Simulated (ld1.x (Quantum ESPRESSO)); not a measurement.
# Pseudopotential generation for In: TM, PBE

Aim: build the potential from the settings below, then test how well it stands in for the atom: other configurations, scattering, ghost states and the plane-wave cutoff that it needs.

Program: ld1.x (Quantum ESPRESSO) 7.5. Reference atom: PBE, scalar-relativistic, spherical and spin-unpolarised. All values are calculated.

**1. Starting point**

The settings as typed:

| Property | Result |
| --- | --- |
| element | indium (In, Z = 49) |
| type | norm-conserving Troullier–Martins (Kleinman–Bylander form) |
| frozen core | [Kr] 4d10 |
| valence charge | 3 |
| reference configuration | 5s1 5p2 |
| partial waves | 5s (bound): rc 1.60 bohr; 5p (bound): rc 2.90 bohr; 5d channel at 0.45 Ry: rc 2.30 bohr |
| local potential | the d channel |
| core correction | not asked for |

The outer shells as boxes (Hund's rule for the drawing; the calculation is spin-unpolarised):

```
[Kr] core
4d [↑↓][↑↓][↑↓][↑↓][↑↓]
5s [↑ ]
5p [↑ ][↑ ][  ]
```

The nodes and maxima of the atom's own shells, from an earlier all-electron run, set the scale for the radii.

All-electron outer shells of the reference configuration (PBE, scalar-relativistic, ld1.x):

| shell | level (eV) | outermost node (bohr) | outermost maximum (bohr) |
| --- | --- | --- | --- |
| 4p | -79.81 | 0.42 | 0.82 |
| 4d | -20.24 | 0.40 | 0.94 |
| 5s | -9.20 | 1.02 | 2.13 |
| 5p | -3.22 | 1.14 | 2.78 |

**2. Generating the potential**

Contents of In.in:

```
 &input
   title='In', zed=49., rel=1, dft='PBE', iswitch=3,
   config='[Kr] 4d10 5s1 5p2 5d-2',
   nld=3, rlderiv=3.15, eminld=-3.0, emaxld=5.0, deld=0.02
 /
 &inputp
   pseudotype=2, tm=.true., lloc=2,
   nlcc=.false.,
   file_pseudopw='In.UPF', file_wfcaegen='ae.wfc', file_wfcncgen='nc.wfc', file_beta='beta', file_chi='chi'
 /
3
5S  1  0   1.00   0.00  1.60  1.60  0.0
5P  2  1   2.00   0.00  2.90  2.90  0.0
5D  3  2  -2.00   0.45  2.30  2.30  0.0
 &test
   configts(1)='5s1 5p2'
 /
```

Started as:

```
ld1.x < In.in > In.out
```

What the program wrote to In.out (without the banner and most projector matrices):

```text
     Program LD1 v.7.5
     --------------------------- All-electron run ----------------------------

     In
     scalar relativistic calculation

     atomic number is 49.00
     dft =PBE   lsd =0 sic =0 latt =0  beta=0.20 tr2=1.0E-14
     Exchange-correlation= PBE
                           (   1   4   3   4   0   0   0)
     mesh =1241 r(mesh) = 100.30140 a.u. xmin = -7.00 dx = 0.01250
     1 Ry =  13.60569312 eV, c = 137.03599908

     n l     nl                  e(Ry)          e(Ha)          e(eV)
     1 0     1S 1( 2.00)     -2040.0336     -1020.0168    -27756.0715
     2 0     2S 1( 2.00)      -305.5543      -152.7771     -4157.2777
     2 1     2P 1( 6.00)      -274.2580      -137.1290     -3731.4697
     3 0     3S 1( 2.00)       -58.0808       -29.0404      -790.2292
     3 1     3P 1( 6.00)       -47.8326       -23.9163      -650.7958
     4 0     4S 1( 2.00)        -8.9185        -4.4592      -121.3417
     4 1     4P 1( 6.00)        -5.8661        -2.9330       -79.8119
     3 2     3D 1(10.00)       -31.9256       -15.9628      -434.3693
     4 2     4D 1(10.00)        -1.4877        -0.7438       -20.2407
     5 0     5S 1( 1.00)        -0.6762        -0.3381        -9.2001
     5 1     5P 1( 2.00)        -0.2366        -0.1183        -3.2188

     final scf error:  1.6E-15 reached in  28 iterations

     Etot =  -11762.848787 Ry,   -5881.424393 Ha, -160041.710847 eV

     Ekin =   12260.619810 Ry,    6130.309905 Ha,  166814.230630 eV
     Encl =  -28436.425447 Ry,  -14218.212723 Ha, -386897.278143 eV
     Eh   =    4731.830391 Ry,    2365.915195 Ha,   64379.832206 eV
     Exc  =    -318.873541 Ry,    -159.436770 Ha,   -4338.495540 eV

     normalization and overlap integrals

     s(1S/1S) =  1.000000  <r> =   0.0297  <r2> =    0.0012  r(max) =   0.0192
     s(2S/2S) =  1.000000  <r> =   0.1285  <r2> =    0.0195  r(max) =   0.1090
     s(2P/2P) =  1.000000  <r> =   0.1122  <r2> =    0.0154  r(max) =   0.0870
     s(3S/3S) =  1.000000  <r> =   0.3486  <r2> =    0.1390  r(max) =   0.3153
     s(3P/3P) =  1.000000  <r> =   0.3471  <r2> =    0.1399  r(max) =   0.3075
     s(4S/4S) =  1.000000  <r> =   0.8480  <r2> =    0.8142  r(max) =   0.7658
     s(4P/4P) =  1.000000  <r> =   0.9216  <r2> =    0.9718  r(max) =   0.8152
     s(3D/3D) =  1.000000  <r> =   0.3244  <r2> =    0.1250  r(max) =   0.2581
     s(4D/4D) =  1.000000  <r> =   1.1769  <r2> =    1.6619  r(max) =   0.9354
     s(5S/5S) =  1.000000  <r> =   2.5602  <r2> =    7.5153  r(max) =   2.1344
     s(5P/5P) =  1.000000  <r> =   3.5424  <r2> =   14.7533  r(max) =   2.7751

     ------------------------ End of All-electron run ------------------------

     --------------------- Generating NC pseudopotential ---------------------

      Generating local pot.: lloc=2, matching radius rcloc =   2.3000

      Wfc   5S  rcut= 1.581  Using Troullier-Martins method

      Wfc   5P  rcut= 2.881  Using Troullier-Martins method

     ------------------- End of pseudopotential generation -------------------

     [... the all-electron block is printed once more ...]


     Computing logarithmic derivative in   3.16435
     Computing logarithmic derivative in   3.16435
     Computing the partial wave expansion
     R is outside the sphere for l=    0 j= 0.00
     R is outside the sphere for l=    1 j= 0.00
       no projector for channel:   2

     ---------------------- Testing the pseudopotential ----------------------

     In
     scalar relativistic calculation

     atomic number is 49.00   valence charge is  3.00
     dft =PBE   lsd =0 sic =0 latt =0  beta=0.20 tr2=1.0E-14
     mesh =1241 r(mesh) = 100.30140 xmin = -7.00 dx = 0.01250

     n l     nl             e AE (Ry)        e PS (Ry)    De AE-PS (Ry)
     1 0     5S   1( 1.00)       -0.67620       -0.67619       -0.00001
     2 1     5P   1( 2.00)       -0.23658       -0.23658        0.00000

     eps = 1.5E-15  iter =  6

     Etot =  -11762.848787 Ry,   -5881.424393 Ha, -160041.710847 eV
     Etotps =    -3.383884 Ry,      -1.691942 Ha,     -46.040088 eV

     Ekin =       1.429294 Ry,       0.714647 Ha,      19.446532 eV
     Encl =      -4.801785 Ry,      -2.400893 Ha,     -65.331617 eV
     Ehrt =       2.544886 Ry,       1.272443 Ha,      34.624939 eV
     Ecxc =      -1.075019 Ry,      -0.537510 Ha,     -14.626382 eV
     Epseu=      -1.481259 Ry,      -0.740630 Ha,     -20.153560 eV

     ---------------------- End of pseudopotential test ----------------------
```

Run time: 1.6 s. Hardware: 1 thread, shared host. (Generation and the later configuration tests together.)

All-electron and pseudo partial waves u(r) = r·R(r), from the program's wave files:

```tsv
r (bohr)	5p AE	5p PS
0.145	0.0278	0.0029
0.290	0.1325	0.0116
0.435	-0.0387	0.0261
0.580	-0.1909	0.0466
0.725	-0.2334	0.0730
0.870	-0.1871	0.1054
1.015	-0.0929	0.1436
1.160	0.0180	0.1873
1.305	0.1276	0.2356
1.450	0.2269	0.2871
1.595	0.3124	0.3400
1.740	0.3834	0.3918
1.885	0.4406	0.4400
2.030	0.4852	0.4820
2.175	0.5189	0.5161
2.320	0.5431	0.5416
2.465	0.5592	0.5587
2.610	0.5685	0.5684
2.755	0.5719	0.5719
2.900	0.5704	0.5704
3.045	0.5649	0.5649
3.190	0.5561	0.5561
3.335	0.5446	0.5446
3.480	0.5309	0.5309
3.625	0.5154	0.5154
3.770	0.4987	0.4987
```

**3. Transferability test**

Contents of In.test.in:

```
 &input
   title='In', zed=49., rel=1, dft='PBE', iswitch=2,
   config='[Kr] 4d10 5s1 5p2 5d-2'
 /
 &test
   file_pseudo='In.UPF', nconf=8,
   configts(1)='5s1 5p2',
   configts(2)='5s2 5p1',
   configts(3)='5s2 5p0',
   configts(4)='5s1 5p0',
   configts(5)='5s0 5p3',
   configts(6)='5s1 5p1',
   configts(7)='5s2 5p0.5',
   configts(8)='5s2 5p1.3'
 /
```

Started as:

```
ld1.x < In.test.in > In.test.out
```

In.test.out, the pseudopotential blocks:

```text
     ---------------------- Testing the pseudopotential ----------------------

     In
     scalar relativistic calculation

     atomic number is 49.00   valence charge is  3.00
     dft =PBE   lsd =0 sic =0 latt =0  beta=0.20 tr2=1.0E-14
     mesh =1241 r(mesh) = 100.30140 xmin = -7.00 dx = 0.01250

     n l     nl             e AE (Ry)        e PS (Ry)    De AE-PS (Ry)
     1 0     5S   1( 1.00)       -0.67620       -0.67619       -0.00001
     2 1     5P   1( 2.00)       -0.23658       -0.23658        0.00000

     eps = 3.9E-15  iter =  6

     Etot =  -11762.848787 Ry,   -5881.424393 Ha, -160041.710847 eV
     Etotps =    -3.383884 Ry,      -1.691942 Ha,     -46.040090 eV

     Ekin =       1.429294 Ry,       0.714647 Ha,      19.446530 eV
     Encl =      -4.801785 Ry,      -2.400893 Ha,     -65.331617 eV
     Ehrt =       2.544886 Ry,       1.272443 Ha,      34.624940 eV
     Ecxc =      -1.075019 Ry,      -0.537510 Ha,     -14.626382 eV
     Epseu=      -1.481259 Ry,      -0.740630 Ha,     -20.153560 eV

     ---------------------- End of pseudopotential test ----------------------

     ---------------------- Testing the pseudopotential ----------------------

     In
     scalar relativistic calculation

     atomic number is 49.00   valence charge is  3.00
     dft =PBE   lsd =0 sic =0 latt =0  beta=0.20 tr2=1.0E-14
     mesh =1241 r(mesh) = 100.30140 xmin = -7.00 dx = 0.01250

     n l     nl             e AE (Ry)        e PS (Ry)    De AE-PS (Ry)
     1 0     5S   1( 2.00)       -0.60349       -0.60572        0.00223
     2 1     5P   1( 1.00)       -0.18511       -0.18336       -0.00174

     eps = 7.1E-15  iter = 24

     Etot =  -11763.278081 Ry,   -5881.639040 Ha, -160047.551690 eV
     Etotps =    -3.815508 Ry,      -1.907754 Ha,     -51.912629 eV
     dEtot_ae =      -0.429294 Ry
     dEtot_ps =      -0.431624 Ry,   Delta E=       0.002330 Ry

     Ekin =       1.421994 Ry,       0.710997 Ha,      19.347215 eV
     Encl =      -5.102945 Ry,      -2.551472 Ha,     -69.429101 eV
     Ehrt =       2.754718 Ry,       1.377359 Ha,      37.479844 eV
     Ecxc =      -1.166793 Ry,      -0.583396 Ha,     -15.875025 eV
     Epseu=      -1.722482 Ry,      -0.861241 Ha,     -23.435562 eV

     ---------------------- End of pseudopotential test ----------------------

     ---------------------- Testing the pseudopotential ----------------------

     In
     scalar relativistic calculation

     atomic number is 49.00   valence charge is  3.00
     dft =PBE   lsd =0 sic =0 latt =0  beta=0.20 tr2=1.0E-14
     mesh =1241 r(mesh) = 100.30140 xmin = -7.00 dx = 0.01250

     n l     nl             e AE (Ry)        e PS (Ry)    De AE-PS (Ry)
     1 0     5S   1( 2.00)       -1.09694       -1.09921        0.00226
     2 1     5P   1( 0.00)       -0.61969       -0.61375       -0.00594  !

     eps = 3.0E-15  iter = 19

     Etot =  -11762.883901 Ry,   -5881.441951 Ha, -160042.188603 eV
     Etotps =    -3.424561 Ry,      -1.712280 Ha,     -46.593521 eV
     dEtot_ae =      -0.035114 Ry
     dEtot_ps =      -0.040676 Ry,   Delta E=       0.005562 Ry

     Ekin =       1.089252 Ry,       0.544626 Ha,      14.820030 eV
     Encl =      -3.617965 Ry,      -1.808982 Ha,     -49.224916 eV
     Ehrt =       1.460367 Ry,       0.730184 Ha,      19.869309 eV
     Ecxc =      -0.829167 Ry,      -0.414584 Ha,     -11.281398 eV
     Epseu=      -1.527048 Ry,      -0.763524 Ha,     -20.776545 eV

     ---------------------- End of pseudopotential test ----------------------

     ---------------------- Testing the pseudopotential ----------------------

     In
     scalar relativistic calculation

     atomic number is 49.00   valence charge is  3.00
     dft =PBE   lsd =0 sic =0 latt =0  beta=0.20 tr2=1.0E-14
     mesh =1241 r(mesh) = 100.30140 xmin = -7.00 dx = 0.01250

     n l     nl             e AE (Ry)        e PS (Ry)    De AE-PS (Ry)
     1 0     5S   1( 1.00)       -1.73982       -1.72676       -0.01306  !
     2 1     5P   1( 0.00)       -1.19185       -1.17157       -0.02028  !

     eps = 1.7E-15  iter = 22

     Etot =  -11761.470178 Ry,   -5880.735089 Ha, -160022.953921 eV
     Etotps =    -2.012804 Ry,      -1.006402 Ha,     -27.385591 eV
     dEtot_ae =       1.378609 Ry
     dEtot_ps =       1.371080 Ry,   Delta E=       0.007528 Ry

     Ekin =       0.560964 Ry,       0.280482 Ha,       7.632304 eV
     Encl =      -1.761878 Ry,      -0.880939 Ha,     -23.971575 eV
     Ehrt =       0.386268 Ry,       0.193134 Ha,       5.255445 eV
     Ecxc =      -0.358364 Ry,      -0.179182 Ha,      -4.875785 eV
     Epseu=      -0.839794 Ry,      -0.419897 Ha,     -11.425980 eV

     ---------------------- End of pseudopotential test ----------------------

     ---------------------- Testing the pseudopotential ----------------------

     In
     scalar relativistic calculation

     atomic number is 49.00   valence charge is  3.00
     dft =PBE   lsd =0 sic =0 latt =0  beta=0.20 tr2=1.0E-14
     mesh =1241 r(mesh) = 100.30140 xmin = -7.00 dx = 0.01250

     n l     nl             e AE (Ry)        e PS (Ry)    De AE-PS (Ry)
     1 0     5S   1( 0.00)       -0.73951       -0.73009       -0.00941  !
     2 1     5P   1( 3.00)       -0.28182       -0.28172       -0.00010

     eps = 4.0E-15  iter = 13

     Etot =  -11762.399986 Ry,   -5881.199993 Ha, -160035.604596 eV
     Etotps =    -2.939674 Ry,      -1.469837 Ha,     -39.996309 eV
     dEtot_ae =       0.448801 Ry
     dEtot_ps =       0.444210 Ry,   Delta E=       0.004591 Ry

     Ekin =       1.504791 Ry,       0.752395 Ha,      20.473722 eV
     Encl =      -4.543162 Ry,      -2.271581 Ha,     -61.812867 eV
     Ehrt =       2.389925 Ry,       1.194963 Ha,      32.516587 eV
     Ecxc =      -1.017905 Ry,      -0.508952 Ha,     -13.849300 eV
     Epseu=      -1.273324 Ry,      -0.636662 Ha,     -17.324450 eV

     ---------------------- End of pseudopotential test ----------------------

     ---------------------- Testing the pseudopotential ----------------------

     In
     scalar relativistic calculation

     atomic number is 49.00   valence charge is  3.00
     dft =PBE   lsd =0 sic =0 latt =0  beta=0.20 tr2=1.0E-14
     mesh =1241 r(mesh) = 100.30140 xmin = -7.00 dx = 0.01250

     n l     nl             e AE (Ry)        e PS (Ry)    De AE-PS (Ry)
     1 0     5S   1( 1.00)       -1.16920       -1.16959        0.00039
     2 1     5P   1( 1.00)       -0.67724       -0.67599       -0.00125

     eps = 9.1E-15  iter = 18

     Etot =  -11762.399329 Ry,   -5881.199664 Ha, -160035.595654 eV
     Etotps =    -2.934615 Ry,      -1.467307 Ha,     -39.927467 eV
     dEtot_ae =       0.449458 Ry
     dEtot_ps =       0.449269 Ry,   Delta E=       0.000189 Ry

     Ekin =       1.119819 Ry,       0.559909 Ha,      15.235910 eV
     Encl =      -3.330665 Ry,      -1.665333 Ha,     -45.316011 eV
     Ehrt =       1.297441 Ry,       0.648721 Ha,      17.652584 eV
     Ecxc =      -0.731258 Ry,      -0.365629 Ha,      -9.949268 eV
     Epseu=      -1.289951 Ry,      -0.644976 Ha,     -17.550683 eV

     ---------------------- End of pseudopotential test ----------------------

     ---------------------- Testing the pseudopotential ----------------------

     In
     scalar relativistic calculation

     atomic number is 49.00   valence charge is  3.00
     dft =PBE   lsd =0 sic =0 latt =0  beta=0.20 tr2=1.0E-14
     mesh =1241 r(mesh) = 100.30140 xmin = -7.00 dx = 0.01250

     n l     nl             e AE (Ry)        e PS (Ry)    De AE-PS (Ry)
     1 0     5S   1( 2.00)       -0.83741       -0.83998        0.00256
     2 1     5P   1( 0.50)       -0.39025       -0.38715       -0.00309

     eps = 9.6E-16  iter = 16

     Etot =  -11763.135469 Ry,   -5881.567734 Ha, -160045.611355 eV
     Etotps =    -3.674038 Ry,      -1.837019 Ha,     -49.987838 eV
     dEtot_ae =      -0.286682 Ry
     dEtot_ps =      -0.290154 Ry,   Delta E=       0.003472 Ry

     Ekin =       1.290693 Ry,       0.645347 Ha,      17.560775 eV
     Encl =      -4.388089 Ry,      -2.194045 Ha,     -59.702997 eV
     Ehrt =       2.087171 Ry,       1.043585 Ha,      28.397405 eV
     Ecxc =      -1.007563 Ry,      -0.503781 Ha,     -13.708591 eV
     Epseu=      -1.656250 Ry,      -0.828125 Ha,     -22.534430 eV

     ---------------------- End of pseudopotential test ----------------------

     ---------------------- Testing the pseudopotential ----------------------

     In
     scalar relativistic calculation

     atomic number is 49.00   valence charge is  3.00
     dft =PBE   lsd =0 sic =0 latt =0  beta=0.20 tr2=1.0E-14
     mesh =1241 r(mesh) = 100.30140 xmin = -7.00 dx = 0.01250

     n l     nl             e AE (Ry)        e PS (Ry)    De AE-PS (Ry)
     1 0     5S   1( 2.00)       -0.48053       -0.48279        0.00226
     2 1     5P   1( 1.30)       -0.07809       -0.07699       -0.00109

     eps = 9.1E-15  iter = 23

     Etot =  -11763.317192 Ry,   -5881.658596 Ha, -160048.083822 eV
     Etotps =    -3.854195 Ry,      -1.927098 Ha,     -52.438997 eV
     dEtot_ae =      -0.468405 Ry
     dEtot_ps =      -0.470311 Ry,   Delta E=       0.001906 Ry

     Ekin =       1.466946 Ry,       0.733473 Ha,      19.958822 eV
     Encl =      -5.483749 Ry,      -2.741875 Ha,     -74.610208 eV
     Ehrt =       3.146532 Ry,       1.573266 Ha,      42.810749 eV
     Ecxc =      -1.246717 Ry,      -0.623359 Ha,     -16.962452 eV
     Epseu=      -1.737207 Ry,      -0.868604 Ha,     -23.635908 eV

     ---------------------- End of pseudopotential test ----------------------
```

The tests as a table, with energies relative to 5s1 5p2.

```tsv
valence configuration	charge	ΔE all-electron (eV)	error AE − PS (meV)
5s2 5p1	0	-5.841	+32
5s2 5p0	+1	-0.478	+76
5s1 5p0	+2	18.757	+102
5s0 5p3	0	6.106	+62
5s1 5p1	+1	6.115	+2.6
5s2 5p0.5	+0.5	-3.901	+47
5s2 5p1.3	-0.3	-6.373	+26
```

**4. Logarithmic derivatives**

Taken from the files of the generation run. The phase is arctan(r·u′/u) with u = r·R, unwrapped, with energies in Ry. A pole is an energy at which the radial function vanishes at the test radius. The pseudo phase is shifted by a multiple of π to meet the all-electron one at the reference energy. Levels narrower than the energy grid can be missing from the poles. The last column is the largest difference on the grid between −1 and +1 Ry.

```tsv
channel	radius (bohr)	reference (Ry)	poles AE	poles PS	window around the reference with phases within 0.05 rad (Ry)	largest difference near zero (rad)
s	3.16	-0.68	-0.03	-0.04, 0.98	below 0.5	2.325
p	3.16	-0.24	0.90	0.91	below 2.7	0.002
d	3.16	0.45	-1.46, 2.60	1.02, 3.90	-1.2 to 0.6	0.353
```

Phases (rad) along the scan:

```tsv
E (Ry)	s AE	s PS	d AE	d PS
-3.00	1.355	1.356	1.386	-1.752
-2.52	1.324	1.324	1.367	-1.768
-2.04	1.271	1.272	1.337	-1.788
-1.56	1.159	1.159	1.086	-1.815
-1.08	0.703	0.704	-1.816	-1.855
-0.60	-1.153	-1.153	-1.892	-1.917
-0.12	-1.541	-1.543	-2.014	-2.032
0.36	-1.666	-1.685	-2.326	-2.329
0.84	-1.761	-4.086	-3.443	-3.796
1.32	-1.883	-4.867	-4.315	-6.456
1.80	-2.150	-4.989	-4.557	-7.438
2.28	-3.114	-5.183	-4.664	-7.649
2.76	-4.169	-5.724	-4.733	-7.744
3.24	-4.454	-6.909	-4.791	-7.801
3.72	-4.567	-7.429	-4.856	-7.841
4.20	-4.629	-7.607	-4.953	-7.874
4.68	-4.671	-7.693	-5.173	-7.903
```

**5. Plane-wave convergence, by spherical Bessel functions**

This step uses the generator's waves and projectors in a separate script. Basis: spherical Bessel functions vanishing at 20 bohr, q² up to the cutoff; potential fixed at the reference.

All-electron valence levels (Ry): 5s -0.6762, 5p -0.2366. The lowest levels of each channel (Ry) by cutoff; the last column sums, over occupied levels, occupation times the distance from the level at 400 Ry. A positive value at high cutoff is not a bound level.

```tsv
cutoff (Ry)	s #1	s #2	p #1	p #2	d #1	f #1	Σ f·Δε (mRy)
8	-27.3337	-0.6330	-0.2362	0.0188	0.0383	0.0991	43.9
12	-36.0146	-0.6356	-1.6374	-0.2362	0.0382	0.0991	41.3
21	-37.8902	-0.6572	-7.9624	-0.2365	0.0381	0.0991	19.1
30	-37.8940	-0.6708	-9.9315	-0.2366	0.0380	0.0991	5.4
45	-38.2073	-0.6738	-10.7170	-0.2366	0.0379	0.0991	2.4
55	-38.2803	-0.6749	-10.8237	-0.2366	0.0379	0.0991	1.3
80	-38.3134	-0.6753	-10.8438	-0.2366	0.0379	0.0991	0.9
100	-38.3228	-0.6758	-10.8446	-0.2366	0.0379	0.0991	0.4
400	-38.3310	-0.6762	-10.8456	-0.2366	0.0379	0.0991	0.0
```

The sum stays within 10 mRy from 30 Ry and within 1 mRy from 80 Ry. The sum leaves out empty levels, which can need more. Ghost test: ghost states, bound below the all-electron valence or empty levels of the same l: s at -521.5 eV, p at -147.6 eV.

**6. Summary of results**

| quantity | value |
| --- | --- |
| cutoffs for 10 and 1 mRy, occupied levels | 30 Ry and 80 Ry |
| bound ghosts | s at -521.52 eV, p at -147.56 eV |
| largest test error (AE − PS) | +102 meV, for 5s1 5p0 |
| largest phase difference near zero energy, channels read | 2.325 rad |

In words: It has a bound ghost (s, p), a state that the atom doesn't have, and that rules the file out. By total energies transferability is poor: the largest error is 102 meV on 18.8 eV, for 5s1 5p0. The potential is soft on the atom at that tolerance: the looser tolerance needs 30 Ry. The tighter tolerance needs 80 Ry, and converged work needs a cutoff nearer that. The slowest occupied level is 5s: taken alone it needs 80 Ry to come within 1 mRy, against 6 Ry or less for 5p. Near zero energy the largest phase difference among the channels read is 2.33 rad, in the s channel. The pseudo curves have a pole with no partner nearby in the atom's: s at 0.98 Ry. At positive energy that is a spurious or a displaced resonance.
